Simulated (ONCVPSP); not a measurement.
# How the qcut of the d channel shapes an ONCV potential for Fr, part 3 of 3

One potential is built and tested. Then the qcut of the d channel is changed, to learn what it costs or gains.

ONCVPSP 4.0.1; first potential LDA (Perdew-Zunger), scalar-relativistic. Step numbers count through all parts.

### 7 Changed: qcut of the d channel (1/bohr) = 4

Input file Fr.dat:

```
# ATOM AND REFERENCE CONFIGURATION
# atsym  z   nc   nv     iexc    psfile
  Fr 87.00   13    4        3      upf
#
#   n    l    f
    1    0    2.00
    2    0    2.00
    2    1    6.00
    3    0    2.00
    3    1    6.00
    3    2   10.00
    4    0    2.00
    4    1    6.00
    4    2   10.00
    4    3   14.00
    5    0    2.00
    5    1    6.00
    5    2   10.00
    6    0    2.00
    6    1    6.00
    6    2    0.50
    7    0    0.50
#
# PSEUDOPOTENTIAL AND OPTIMIZATION
# lmax
    2
#
#   l,   rc,      ep,       ncon, nbas, qcut
    0    3.25    0.00    4    9    4.60
    1    3.75    0.00    4    7    3.30
    2    4.00    0.00    4    7    4.00
#
# LOCAL POTENTIAL
# lloc, lpopt,  rc(5),   dvloc0
    4    5    2.80    2.00
#
# VANDERBILT-KLEINMAN-BYLANDER PROJECTORs
# l, nproj, debl
    0    2    1.90
    1    2    0.90
    2    3    2.10
#
# MODEL CORE CHARGE
# icmod, fcfact, rcfact
    3    5.00    1.35
#
# LOG DERIVATIVE ANALYSIS
# epsh1, epsh2, depsh
   -3.00    5.00    0.02
#
# OUTPUT GRID
# rlmax, drl
    6.00    0.01
#
# TEST CONFIGURATIONS
# ncnf
    4
# nvcnf
#   n    l    f
    4
    6    0    2.00
    6    1    6.00
    6    2    0.00
    7    0    1.00
#
    4
    6    0    2.00
    6    1    6.00
    6    2    0.00
    7    0    0.00
#
    4
    6    0    2.00
    6    1    6.00
    6    2    0.00
    7    0    0.50
#
    4
    6    0    1.00
    6    1    6.00
    6    2    0.00
    7    0    1.00
#
```

The run is started by

```sh
$ oncvpsp.x < Fr.dat > Fr.out
```

The output, Fr.out (without the consistency checks and plot data):

```text
ONCVPSP  (Optimized Norm-Conservinng Vanderbilt PSeudopotential)
scalar-relativistic version 4.0.1

[... all-electron levels as in step 2 ...]

Begin loop to  construct optimized pseudo wave functions
and semi-local pseudopoentials for all angular momenta

Calculating optimized projector #   1

 for l=   0

    Fraction of norm inside rc  0.983532
    Optimizing pswf for qcut=   4.60 a_B^-1,  ecut=  10.60 Ha
    Residual kinetic energy error=  7.02D-09 Ha

    Energy error per electron        Cutoff
         Ha          eV             Ha
         0.01000     0.27211        1.99
         0.00100     0.02721        5.23
         0.00010     0.00272        6.76
         0.00001     0.00027        8.04

Calculating optimized projector #   2

 for l=   0

    Fraction of norm inside rc  0.104817
    Optimizing pswf for qcut=   4.60 a_B^-1,  ecut=  10.60 Ha
    Residual kinetic energy error=  2.25D-08 Ha

    Energy error per electron        Cutoff
         Ha          eV             Ha
         0.01000     0.27211        1.35
         0.00100     0.02721        4.70
         0.00010     0.00272        6.58
         0.00001     0.00027        8.06

   Wellstate for l =  1  n =  8
     eigenvalue =   0.4366
     asymptotic potential =   0.9366
     half-point radius =  8.1811

Calculating optimized projector #   1

 for l=   1

    Fraction of norm inside rc  0.951378
    Optimizing pswf for qcut=   3.30 a_B^-1,  ecut=   5.45 Ha
    Residual kinetic energy error=  5.80D-07 Ha

    Energy error per electron        Cutoff
         Ha          eV             Ha
         0.01000     0.27211        2.40
         0.00100     0.02721        3.33
         0.00010     0.00272        4.08
         0.00001     0.00027        4.88

Calculating optimized projector #   2

 for l=   1

    Fraction of norm inside rc  0.219900
    Optimizing pswf for qcut=   3.30 a_B^-1,  ecut=   5.45 Ha
    Residual kinetic energy error=  5.77D-06 Ha

    Energy error per electron        Cutoff
         Ha          eV             Ha
         0.01000     0.27211        2.23
         0.00100     0.02721        3.15
         0.00010     0.00272        3.76
         0.00001     0.00027        4.42

   Wellstate for l =  2  n = 10
     eigenvalue =   2.0813
     asymptotic potential =   2.5813
     half-point radius =  7.5343

   Wellstate for l =  2  n = 11
     eigenvalue =   4.1813
     asymptotic potential =   4.6813
     half-point radius =  6.2907

Calculating optimized projector #   1

 for l=   2

    Fraction of norm inside rc  0.233473
    Optimizing pswf for qcut=   4.00 a_B^-1,  ecut=   7.99 Ha
    Residual kinetic energy error=  5.07D-07 Ha

    Energy error per electron        Cutoff
         Ha          eV             Ha
         0.01000     0.27211        1.31
         0.00100     0.02721        2.35
         0.00010     0.00272        3.34
         0.00001     0.00027        4.27

Calculating optimized projector #   2

 for l=   2

    Fraction of norm inside rc  0.183946
    Optimizing pswf for qcut=   4.00 a_B^-1,  ecut=   7.99 Ha
    Residual kinetic energy error=  1.13D-05 Ha

    Energy error per electron        Cutoff
         Ha          eV             Ha
         0.01000     0.27211        3.53
         0.00100     0.02721        4.08
         0.00010     0.00272        5.05
         0.00001     0.00027        8.48

Calculating optimized projector #   3

 for l=   2

    Fraction of norm inside rc  0.203835
    Optimizing pswf for qcut=   4.00 a_B^-1,  ecut=   7.99 Ha
    Residual kinetic energy error=  9.60D-04 Ha

    Energy error per electron        Cutoff
         Ha          eV             Ha
         0.01000     0.27211        6.34
         0.00100     0.02721        7.96
         0.00010     0.00272       17.32
         0.00001     0.00027       20.74

Construct Vanderbilt / Kleinmman-Bylander projectors

B matrix Hermiticity error, ll=   0
   1   2    5.5323E-05

  Orthonormal projector coefficients  4.1555E+01 -1.0690E+00

B matrix Hermiticity error, ll=   1
   1   2   -5.1583E-05

  Orthonormal projector coefficients -9.1020E-01  3.5539E-01

B matrix Hermiticity error, ll=   2
   1   2   -2.4837E-05
   1   3    9.2600E-05
   2   3    9.1418E-05

  Orthonormal projector coefficients  5.1723E-01 -4.8096E-01  1.7447E-01

Model core correction analysis
  based on d2Exc/dn_idn_j

d2excae - all-electron derivatives

   -1.984422D-02   -1.589430D-02   -1.697805D-03   -1.467860D-03
   -1.589460D-02   -1.761568D-02   -4.241697D-03   -4.168962D-03
   -1.697768D-03   -4.241093D-03   -2.150700D-02   -2.218005D-02
   -1.467589D-03   -4.165575D-03   -2.216725D-02   -2.958971D-02

d2excps - pseudofunction derivatives with no core correction

   -3.566888D-02   -2.275372D-02   -2.042703D-03   -2.608985D-03
   -2.275515D-02   -2.136854D-02   -4.497998D-03   -4.621927D-03
   -2.042746D-03   -4.497441D-03   -2.153644D-02   -2.220056D-02
   -2.609212D-03   -4.618622D-03   -2.218776D-02   -2.968118D-02

rms 2nd derivative error    4.756693E-03

rmatch, rhocmatch    1.5369    1.6994

Teter function model core charge with specified parameters

d2excps - pseudofunction derivatives with core correction

   -2.097593D-02   -1.595606D-02   -1.773080D-03   -1.666932D-03
   -1.595571D-02   -1.719886D-02   -4.265085D-03   -4.253108D-03
   -1.773021D-03   -4.264469D-03   -2.151318D-02   -2.218595D-02
   -1.666668D-03   -4.249749D-03   -2.217317D-02   -2.960843D-02

rms 2nd derivative error    3.130878E-04

Pseudoatom total energy  -19.898698

Diagnostic tests using Vanderbilt-Kleinman-Bylander pseudopotentials
  1 or more projectors used as specified by nproj input data

   l    rcore       rmatch      e in        delta e   norm test  slope test

   0   3.2657132   3.3648674  -1.0645047   0.0000009   1.0000687   1.0000618
   0   3.2657132   3.3648674  -0.0919228   0.0000002   1.0000117   1.0000094

   1   3.7698979   3.8843601  -0.4633733   0.0000003   1.0000566   1.0000563
   1   3.7698979   3.8843601   0.4366267   0.0000024   1.0000533   1.0000533

   2   4.0022977   4.1238161  -0.0187245   0.0000002   0.9999989   0.9998907
   2   4.0022977   4.1238161   2.0812755   0.0000022   1.0001143   1.0001143
   2   4.0022977   4.1238161   4.1812755   0.0000059   1.0000813   1.0000813

 Testing for bound ghosts
   n   l    E NL Schr. Eq   E Basis Diag.   E Cutoff

   1   0       -1.064504       -1.064503     33.00
   2   0       -0.091923       -0.083876     33.00

   2   1       -0.463373       -0.463367     15.79

   3   2       -0.018724       -0.012220     21.42

 Testing for highly-localized positive-energy ghosts
       l    <radius>/rc     E Basis Diag.   E Cutoff

       0        0.236406       46.453684     33.00  WARNING - GHOST(+)

Test configuration 0

   n   l     f        eae           eps        diff
   1   0  2.0000-3724.30384229
   2   0  2.0000 -681.36942373
   2   1  6.0000 -575.93628005
   3   0  2.0000 -168.06854427
   3   1  6.0000 -138.37199454
   3   2 10.0000 -110.40244428
   4   0  2.0000  -40.63907883
   4   1  6.0000  -30.92163081
   4   2 10.0000  -20.41240797
   4   3 14.0000   -8.99592957
   5   0  2.0000   -8.16625169
   5   1  6.0000   -5.28644721
   5   2 10.0000   -2.13079183
   6   0  2.0000   -1.06450468   -1.06450376    9.12D-07
   6   1  6.0000   -0.46337332   -0.46337304    2.80D-07
   6   2  0.5000   -0.01872448   -0.01872431    1.75D-07
   7   0  0.5000   -0.09192282   -0.09192262    2.01D-07

    Total energies and differences
      AE_ref= -2.42460691D+04  AE_tst= -2.42460691D+04  dif=  0.00D+00
      PS_ref= -1.98986978D+01  PS_tst= -1.98986978D+01  dif= -8.74D-13
      PSP excitation error=  8.74D-13

Test configuration 1

   n   l     f        eae           eps        diff
   1   0  2.0000-3724.29280791
   2   0  2.0000 -681.35866943
   2   1  6.0000 -575.92552189
   3   0  2.0000 -168.05777658
   3   1  6.0000 -138.36122709
   3   2 10.0000 -110.39169517
   4   0  2.0000  -40.62831696
   4   1  6.0000  -30.91087407
   4   2 10.0000  -20.40166094
   4   3 14.0000   -8.98518474
   5   0  2.0000   -8.15561734
   5   1  6.0000   -5.27585684
   5   2 10.0000   -2.12034186
   6   0  2.0000   -1.05453471   -1.05408016    4.55D-04
   6   1  6.0000   -0.45352822   -0.45349981    2.84D-05
   7   0  1.0000   -0.08585920   -0.08584665    1.26D-05

    Total energies and differences
      AE_ref= -2.42460691D+04  AE_tst= -2.42461059D+04  dif= -3.68D-02
      PS_ref= -1.98986978D+01  PS_tst= -1.99355094D+01  dif= -3.68D-02
      PSP excitation error=  1.87D-05

Test configuration 2

   n   l     f        eae           eps        diff
   1   0  2.0000-3724.49074712
   2   0  2.0000 -681.55657537
   2   1  6.0000 -576.12340655
   3   0  2.0000 -168.25571046
   3   1  6.0000 -138.55915650
   3   2 10.0000 -110.58962634
   4   0  2.0000  -40.82622178
   4   1  6.0000  -31.10876881
   4   2 10.0000  -20.59954746
   4   3 14.0000   -9.18306759
   5   0  2.0000   -8.35331579
   5   1  6.0000   -5.47347231
   5   2 10.0000   -2.31778238
   6   0  2.0000   -1.25123313   -1.25096070    2.72D-04
   6   1  6.0000   -0.64718934   -0.64704272    1.47D-04

    Total energies and differences
      AE_ref= -2.42460691D+04  AE_tst= -2.42459518D+04  dif=  1.17D-01
      PS_ref= -1.98986978D+01  PS_tst= -1.97814049D+01  dif=  1.17D-01
      PSP excitation error=  1.71D-05

Test configuration 3

   n   l     f        eae           eps        diff
   1   0  2.0000-3724.38613234
   2   0  2.0000 -681.45198205
   2   1  6.0000 -576.01882636
   3   0  2.0000 -168.15110049
   3   1  6.0000 -138.45454931
   3   2 10.0000 -110.48501799
   4   0  2.0000  -40.72163063
   4   1  6.0000  -31.00418402
   4   2 10.0000  -20.49496786
   4   3 14.0000   -9.07849033
   5   0  2.0000   -8.24885473
   5   1  6.0000   -5.36906317
   5   2 10.0000   -2.21348205
   6   0  2.0000   -1.14740247   -1.14701572    3.87D-04
   6   1  6.0000   -0.54526361   -0.54518641    7.72D-05
   7   0  0.5000   -0.15414696   -0.15413620    1.08D-05

    Total energies and differences
      AE_ref= -2.42460691D+04  AE_tst= -2.42460461D+04  dif=  2.30D-02
      PS_ref= -1.98986978D+01  PS_tst= -1.98757043D+01  dif=  2.30D-02
      PSP excitation error=  2.27D-05

Test configuration 4

psatom: WARNING lschvkbb convergence error n,l,iter=   3   2   4
ea(ii),et,emin,emax -2.057697E-02 -2.263467E-02 -2.263467E-02 -2.263467E-02
run_config: WARNING for fully non-local PS atom, stg. 1
 WARNING no output for configuration 5
```

Wall time 5.8 s (1 thread, shared host).

1 test gave no usable energy difference (6s1 6p6 6d0 7s1).

The tests as a table, with energies relative to 6s2 6p6 6d0.5 7s0.5.

```tsv
valence configuration	charge	ΔE all-electron (eV)	error AE − PS (meV)
6s2 6p6 6d0 7s1	0	-1.001	+0.5
6s2 6p6 6d0 7s0	+1	3.192	+0.5
6s2 6p6 6d0 7s0.5	+0.5	0.626	+0.6
```

Against the first potential, the loose cutoff stays at 5.2 Ha, the largest error in the tests that it solved is +0.6 meV (6s2 6p6 6d0 7s0.5) and there is no bound ghost.

### 8 Results

The summary covers parts 1 to 3.

Cutoffs, loose and tight: the cutoffs (Ha) at which the residual kinetic energy of the hardest occupied pseudo-wave falls to 1 and 0.1 mHa per electron; empty and scattering waves don't count. The number of plane waves in a given cell goes as the cutoff to the power 3/2; it is given for the loose cutoff, relative to the first potential. Test errors are all-electron less pseudo. The phase difference is the largest within 0.5 Ha of zero, over the channels with partial waves. 4 further runs were made in the same way; their inputs and logs are not shown.

```tsv
qcut of the d channel (1/bohr)	outcome	cutoff, loose	cutoff, tight	plane waves, relative	bound ghosts	largest test error (meV)	phase difference near zero (rad)	swept channel's first wave, loose cutoff
1.6	generated	5.2 Ha	9.0 Ha	1.00	none	+0.9 (1 test unsolved)	0.003	3.1 Ha
2.3	generated	5.2 Ha	6.8 Ha	1.00	none	+0.7 (1 test unsolved)	0.001	2.1 Ha
2.7	generated	5.2 Ha	6.8 Ha	1.00	none	+0.6 (1 test unsolved)	0.001	2.2 Ha
2.8 (first)	generated	5.2 Ha	6.8 Ha	1.00	none	+0.6 (1 test unsolved)	0.001	2.2 Ha
3	generated	5.2 Ha	6.8 Ha	1.00	none	+0.6 (1 test unsolved)	0.001	2.3 Ha
3.7	generated	5.2 Ha	6.8 Ha	1.00	none	+0.6 (1 test unsolved)	0.001	2.3 Ha
4	generated	5.2 Ha	6.8 Ha	1.00	none	+0.6 (1 test unsolved)	0.001	2.4 Ha
```

**Reading.** Over this range the loose cutoff stays at 5.2 Ha. The cutoff of the swept channel's first wave shows no steady trend; it lies between 2.1 Ha and 3.1 Ha.

The first potential by itself. The worst unpolarised test, 6s2 6p6 6d0 7s0.5, is off by 0.6 meV on 0.6 eV; by total energies transferability rates as very good where solved. Of the tests 1 gave no usable energy difference, which is a warning in itself. The potential is soft on the atom at that tolerance: the looser tolerance needs 5.2 Ha.
